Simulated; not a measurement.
# WSe: energy against volume

Aim, for WSe: follow energy and moments against volume.

Program: an electronic-structure code. Level of theory: DFT PBE, scalar-relativistic, plane waves, PAW. These are calculated values, not measurements.

2 further runs of the same task are left out: 2 set aside as unsound or not needed.

## (1) The starting structure

The structure is cubic, space group F-43m (No. 216). The conventional cell has a = 5.678 Å, b = 5.678 Å, c = 5.678 Å, α = 90.00°, β = 90.00°, γ = 90.00°. W (site symmetry -43m) has 4 Se at 2.46 Å as nearest neighbours. Se (site symmetry -43m) is surrounded by 4 W at 2.46 Å.

As a file:

```
CELL_PARAMETERS angstrom
0.00000 2.83887 2.83887
2.83887 0.00000 2.83887
2.83887 2.83887 0.00000
ATOMIC_POSITIONS crystal
W 0.00000 0.00000 0.00000
Se 0.25000 0.25000 0.25000
```

This cell was relaxed beforehand with the same method: volume 22.88 Å³/atom, gap on the mesh none (metal), site moments up to 0.8 μB.

This is a hypothetical structure, made by putting the elements on a prototype's sites.

## (2) V/V0 = 0.8, start: antiferromagnetic, doubled cell, propagation vector (0, 1/2, 1/2)

input.yaml

```yaml
crystal:
  lattice:
    - [0.0, 2.6353700938, 2.6353700938]
    - [5.2707401877, 2.6353700938, 2.6353700938]
    - [5.2707401877, 5.2707401877, 0.0]
  atoms:
    - { symbol: W, position: [1.0, 1.0, 1.0], spin: 1.0 }
    - { symbol: Se, position: [0.25, 0.25, 0.0] }
    - { symbol: W, position: [1.0, 1.0, 0.5], spin: -1.0 }
    - { symbol: Se, position: [0.25, 0.25, 0.5] }
basis:
  ecutwfc: 420
kpoints:
  mp_grid: { grid: [12, 12, 6] }
hamiltonian:
  xc: pbe
scf:
  occupations: { method: gaussian, width: 0.1 }
  lower_state_search: "off"
output:
  forces: true
  stress: true
  eigenvalues: true
  populations: true
magnetization:
  spin_polarized: true
```

On the command line:

```
> dft run input.yaml --threads 1 --pin off --max-ram 2560MiB --backend cpu --events-out ev --progress --plain --runs-dir out
```

The program printed, shortened:

```text
Warning: RAYON_NUM_THREADS=1 ignored (pool sized by the plan → 1); use --threads N
[...]
Pseudopotentials: kind: paw
Pseudopotential: W, paw, valence charge 14, recommended cutoff 420 eV (normal), W.paw
Pseudopotential: Se, paw, valence charge 16, recommended cutoff 420 eV (normal), Se.paw
Functional definition: PBE
[...]
Crystal: 4 atoms, lattice volume = 73.212 Å³
Basis set: ecut = 420 eV, 1449 PW (Γ), exchange–correlation on 50×90×100 points (8 copies of the dense FFT grid, shifted against one another)
Bands: 38, of which v1, the nominal top of the filled ones, is band 30 counted from 1 (29 counted from 0)
Symmetry: 8 space group operations
Space group: P-4m2 (ITA 115), of the structure as read, at distance tolerance 4.2e-5 Å
Magnetic group: BNS 115.290 (UNI 950), of the structure as read, at distance tolerance 4.2e-5 Å
k-points: 100 of 864 (time reversal used)
[...]
Starting moments: Σ|m| = 2 μB on 2 of 4 sites
Starting magnetic order: antiferromagnet; a translation exchanges its spin sublattices: spin-degenerate at every k-point
[...]
SCF iter   1: F=—  HF=-31702.038379 eV  |F-HF|=—  |Δ(HF+E_count)|=         —  Δρ=3.21e-2 (↑3.21e-2 ↓3.21e-2)  dr2=1.15e0  dr2_m=3.86e-1  M=0.000 μB ∫|m|=0.914 μB  β_m=0.30  ethr=1.89e-3  ⟨swp⟩=1.1  Hψ=18340  notcnv=0
[...]
spin=Collinear: Kerker preconditioning applied to the charge; magnetization (m = ρ↑ − ρ↓) channel mixes plain (no charge-response kernel on spin).
[...]
WARN: the starting moments were not kept: the SCF closed with an absolute magnetisation of 3.6e-5 μB, where they sum to 2 μB in size (2 sites). That is at most 0.1 of that sum. Measured as dr2_m measures the in/out step, that magnetisation stands 1.2e-10 eV from none, at or under the [...]
SCF converged after 15 iterations
Magnetization: 0.0000 μB (30.0000 up, 30.0000 down)
Absolute magnetization: 0.0000 μB (∫|ρ↑−ρ↓|, with the PAW one-centre terms)
Spin contamination: 0.0000 ħ² per cell (⟨S²⟩ above its minimum at these occupations)
Per-site moments (μB) at R_I (Å): [(8.761922734897557e-6, 0.9414476979737967), (2.2248282433734885e-16, 0.9414476979737967), (-8.761922734897556e-6, 0.9414476979737967), (-2.2248295031154393e-16, 0.9414476979737967)]
Free energy (F): -31701.927909 eV
[...]
E sigma→0 (E₀):  -31701.918975 eV
Entropy (-TS):   -0.017869 eV (-4.467 meV/atom)
Fermi energy:    16.389955 eV
[...]
--- Forces (eV/Å), atoms counted from 1 ---
  atom   1  W      0.00000000     0.00000000    -0.00000000
  atom   2  Se     0.00000000     0.00000000    -0.00000000
  atom   3  W      0.00000000    -0.00000000    -0.00000000
  atom   4  Se    -0.00000000     0.00000000    -0.00000000
[...]
--- Stress (GPa, compression-positive) ---
       41.151694       0.000000       0.000000
        0.000000      41.151685      -0.000000
        0.000000      -0.000000      41.151685
  P = ⅓ Tr σ = 41.1517 GPa (411.517 kbar)
--- Band table (eV; the first three rows and the last of 200) ---
[...]
--- Löwdin populations: 4 sites ---
  site symbol       q [e]    m [muB]
     0      W     14.0753     0.0000
     1     Se     15.7104    -0.0000
     2      W     14.0753    -0.0000
     3     Se     15.7104    -0.0000
  spilling = 0.007142 (of n_electrons = 60.000000)
```

Run time: 47 s. Hardware: 1 thread of Intel Xeon at 2.70GHz, shared host; peak memory 0.59 GiB.

Read-out: -7925.4797 eV/atom at zero smearing, pressure 41.15 GPa and no gap on the mesh. The moments have vanished. The log warns that the starting moments were lost.

## (3) V/V0 = 0.86, start: antiferromagnetic, doubled cell, propagation vector (0, 1/2, 1/2)

Changes to input.yaml since step 2:

```diff
@@ -2,5 +2,5 @@
   lattice:
-    - [0.0, 2.6353700938, 2.6353700938]
-    - [5.2707401877, 2.6353700938, 2.6353700938]
-    - [5.2707401877, 5.2707401877, 0.0]
+    - [0.0, 2.6996726162, 2.6996726162]
+    - [5.3993452324, 2.6996726162, 2.6996726162]
+    - [5.3993452324, 5.3993452324, 0.0]
   atoms:
```

On the command line:

```
> dft run input.yaml --threads 1 --pin off --max-ram 2560MiB --backend cpu --events-out ev --progress --plain --runs-dir out
```

The program printed, shortened:

```text
Warning: RAYON_NUM_THREADS=1 ignored (pool sized by the plan → 1); use --threads N
[...]
[... 4 set-up lines as earlier in the session ...]
[...]
Crystal: 4 atoms, lattice volume = 78.703 Å³
Basis set: ecut = 420 eV, 1523 PW (Γ), exchange–correlation on 54×90×108 points (8 copies of the dense FFT grid, shifted against one another)
Bands: 38, of which v1, the nominal top of the filled ones, is band 30 counted from 1 (29 counted from 0)
[... 1 set-up line as earlier in the session ...]
Space group: P-4m2 (ITA 115), of the structure as read, at distance tolerance 4.3e-5 Å
Magnetic group: BNS 115.290 (UNI 950), of the structure as read, at distance tolerance 4.3e-5 Å
k-points: 100 of 864 (time reversal used)
[...]
Starting moments: Σ|m| = 2 μB on 2 of 4 sites
Starting magnetic order: antiferromagnet; a translation exchanges its spin sublattices: spin-degenerate at every k-point
[...]
WARN: the starting moments were not kept: the SCF closed with an absolute magnetisation of 4.0e-5 μB, where they sum to 2 μB in size (2 sites). That is at most 0.1 of that sum. Measured as dr2_m measures the in/out step, that magnetisation stands 1.7e-10 eV from none, at or under the [...]
Per-site moments (μB) at R_I (Å): [(-1.146230493624834e-5, 0.9644188403562887), (2.6947214640506346e-16, 0.9644188403562887), (1.146230493624834e-5, 0.9644188403562887), (-2.694726037212355e-16, 0.9644188403562887)]
Free energy (F): -31703.007561 eV
[...]
E sigma→0 (E₀):  -31702.997311 eV
Entropy (-TS):   -0.020501 eV (-5.125 meV/atom)
Fermi energy:    15.011516 eV
[...]
--- Forces (eV/Å), atoms counted from 1 ---
  atom   1  W      0.00000000     0.00000000    -0.00000000
  atom   2  Se    -0.00000000     0.00000000    -0.00000000
  atom   3  W      0.00000000     0.00000000    -0.00000000
  atom   4  Se     0.00000000     0.00000000    -0.00000000
[...]
--- Stress (GPa, compression-positive) ---
       22.891535      -0.000000       0.000000
       -0.000000      22.891534       0.000000
        0.000000       0.000000      22.891534
  P = ⅓ Tr σ = 22.8915 GPa (228.915 kbar)
--- Band table (eV; the first three rows and the last of 200) ---
[...]
--- Löwdin populations: 4 sites ---
  site symbol       q [e]    m [muB]
     0      W     13.9997    -0.0000
     1     Se     15.7859     0.0000
     2      W     13.9997     0.0000
     3     Se     15.7859     0.0000
  spilling = 0.007146 (of n_electrons = 60.000000)
```

Run time: 56 s. Hardware: 1 thread of Intel Xeon at 2.70GHz, shared host; peak memory 0.62 GiB.

Read-out: -7925.7493 eV/atom at zero smearing, pressure 22.89 GPa and no gap on the mesh. The moments have vanished. The log warns that the starting moments were lost.

## (4) V/V0 = 0.92, start: antiferromagnetic, doubled cell, propagation vector (0, 1/2, 1/2)

Changes to input.yaml since step 3:

```diff
@@ -2,5 +2,5 @@
   lattice:
-    - [0.0, 2.6996726162, 2.6996726162]
-    - [5.3993452324, 2.6996726162, 2.6996726162]
-    - [5.3993452324, 5.3993452324, 0.0]
+    - [0.0, 2.761049716, 2.761049716]
+    - [5.5220994321, 2.761049716, 2.761049716]
+    - [5.5220994321, 5.5220994321, 0.0]
   atoms:
```

On the command line:

```
> dft run input.yaml --threads 1 --pin off --max-ram 2560MiB --backend cpu --events-out ev --progress --plain --runs-dir out
```

The program printed, shortened:

```text
Warning: RAYON_NUM_THREADS=1 ignored (pool sized by the plan → 1); use --threads N
[...]
[... 4 set-up lines as earlier in the session ...]
[...]
Crystal: 4 atoms, lattice volume = 84.194 Å³
Basis set: ecut = 420 eV, 1675 PW (Γ), exchange–correlation on 54×96×108 points (8 copies of the dense FFT grid, shifted against one another)
Bands: 38, of which v1, the nominal top of the filled ones, is band 30 counted from 1 (29 counted from 0)
[... 1 set-up line as earlier in the session ...]
Space group: P-4m2 (ITA 115), of the structure as read, at distance tolerance 4.4e-5 Å
Magnetic group: BNS 115.290 (UNI 950), of the structure as read, at distance tolerance 4.4e-5 Å
k-points: 100 of 864 (time reversal used)
[...]
Starting moments: Σ|m| = 2 μB on 2 of 4 sites
Starting magnetic order: antiferromagnet; a translation exchanges its spin sublattices: spin-degenerate at every k-point
[...]
WARN: the starting moments were not kept: the SCF closed with an absolute magnetisation of 3.6e-5 μB, where they sum to 2 μB in size (2 sites). That is at most 0.1 of that sum. Measured as dr2_m measures the in/out step, that magnetisation stands 1.4e-10 eV from none, at or under the [...]
Per-site moments (μB) at R_I (Å): [(-1.0408005114099852e-5, 0.9863449180186292), (3.1551002149917914e-16, 0.9863449180186294), (1.0408005114099856e-5, 0.9863449180186294), (-3.1551097860881785e-16, 0.9863449180186292)]
Free energy (F): -31703.556842 eV
[...]
E sigma→0 (E₀):  -31703.545068 eV
Entropy (-TS):   -0.023548 eV (-5.887 meV/atom)
Fermi energy:    13.802630 eV
[...]
--- Forces (eV/Å), atoms counted from 1 ---
  atom   1  W      0.00000000    -0.00000000    -0.00000000
  atom   2  Se     0.00000000    -0.00000000    -0.00000000
  atom   3  W      0.00000000     0.00000000     0.00000000
  atom   4  Se    -0.00000000    -0.00000000     0.00000000
[...]
--- Stress (GPa, compression-positive) ---
        9.894472       0.000000       0.000000
        0.000000       9.894492      -0.000000
        0.000000      -0.000000       9.894492
  P = ⅓ Tr σ = 9.8945 GPa (98.945 kbar)
--- Band table (eV; the first three rows and the last of 200) ---
[...]
--- Löwdin populations: 4 sites ---
  site symbol       q [e]    m [muB]
     0      W     13.9342    -0.0000
     1     Se     15.8524    -0.0000
     2      W     13.9342     0.0000
     3     Se     15.8524    -0.0000
  spilling = 0.007113 (of n_electrons = 60.000000)
```

Wall time 89 s (1 thread of Intel Xeon at 2.70GHz, shared host); peak memory 0.65 GiB.

Result: -7925.8863 eV/atom at zero smearing, pressure 9.89 GPa and no gap on the mesh. The moments have vanished. The log warns that the starting moments were lost.

[end of part 1 of 2]
